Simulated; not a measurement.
# BaBrF: the cost of one run

Method: reference: DFT PBE, plane waves, PAW, scalar-relativistic, no spin polarisation.

## Step 1: The structure to begin with

The structure is tetragonal, space group P4/nmm (No. 129). Conventional cell: a = 4.508 Å, b = 4.508 Å, c = 7.441 Å, α = 90.00°, β = 90.00°, γ = 90.00°. Ba (site symmetry 4mm) is surrounded by 4 F at 2.66 Å and 5 Br at 3.40 to 3.41 Å. Br (site symmetry 4mm) has 5 Ba at 3.40 to 3.41 Å and 4 F at 3.45 Å as nearest neighbours. F (site symmetry -4m2) has 4 Ba at 2.66 Å as nearest neighbours.

Structure file:

```cif
data_structure
_symmetry_space_group_name_H-M 'P4/nmm:1'
_symmetry_Int_Tables_number 129
_cell_length_a 4.5077
_cell_length_b 4.5077
_cell_length_c 7.4406
_cell_angle_alpha 90.000
_cell_angle_beta 90.000
_cell_angle_gamma 90.000
_cell_volume 151.19
loop_
_atom_site_label
_atom_site_type_symbol
_atom_site_symmetry_multiplicity
_atom_site_Wyckoff_symbol
_atom_site_fract_x
_atom_site_fract_y
_atom_site_fract_z
_atom_site_occupancy
Ba1 Ba 2 c 0.50000 0.00000 0.19110 1
Br1 Br 2 c 0.50000 0.00000 0.64970 1
F1 F 2 a 0.00000 0.00000 0.00000 1
```

## Step 2: Reference

Contents of input.yaml:

```yaml
crystal:
  lattice:
    - [4.507744, 0.0, 0.0]
    - [0.0, 4.507744, 0.0]
    - [0.0, 0.0, 7.440577]
  atoms:
    - { symbol: Ba, position: [0.25, 0.25, 0.1911] }
    - { symbol: Ba, position: [0.75, 0.75, 0.8089] }
    - { symbol: Br, position: [0.25, 0.25, 0.6497] }
    - { symbol: Br, position: [0.75, 0.75, 0.3503] }
    - { symbol: F, position: [0.75, 0.25, 0.0] }
    - { symbol: F, position: [0.25, 0.75, 0.0] }
  symmetry: { tolerance: 0.0003 }
kpoints:
  mp_grid: { grid: [4, 4, 3], shift: [0, 0, 0] }
magnetization:
  spin_polarized: false
scf:
  occupations: { method: fermi_dirac }
hamiltonian:
  pseudopotentials: { kind: paw }
  xc: pbe
basis:
  ecutwfc: 420
output:
  forces: true
  stress: true
  eigenvalues: true
```

Started as:

```console
dft run input.yaml --threads 1 --pin off --max-ram 2560MiB --backend cpu --events-out ev --progress --plain --runs-dir out
```

What time and memory should one allow on 1 thread of Arm Neoverse V2, shared host?

About 3.2 s, with a peak of 0.38 GiB.
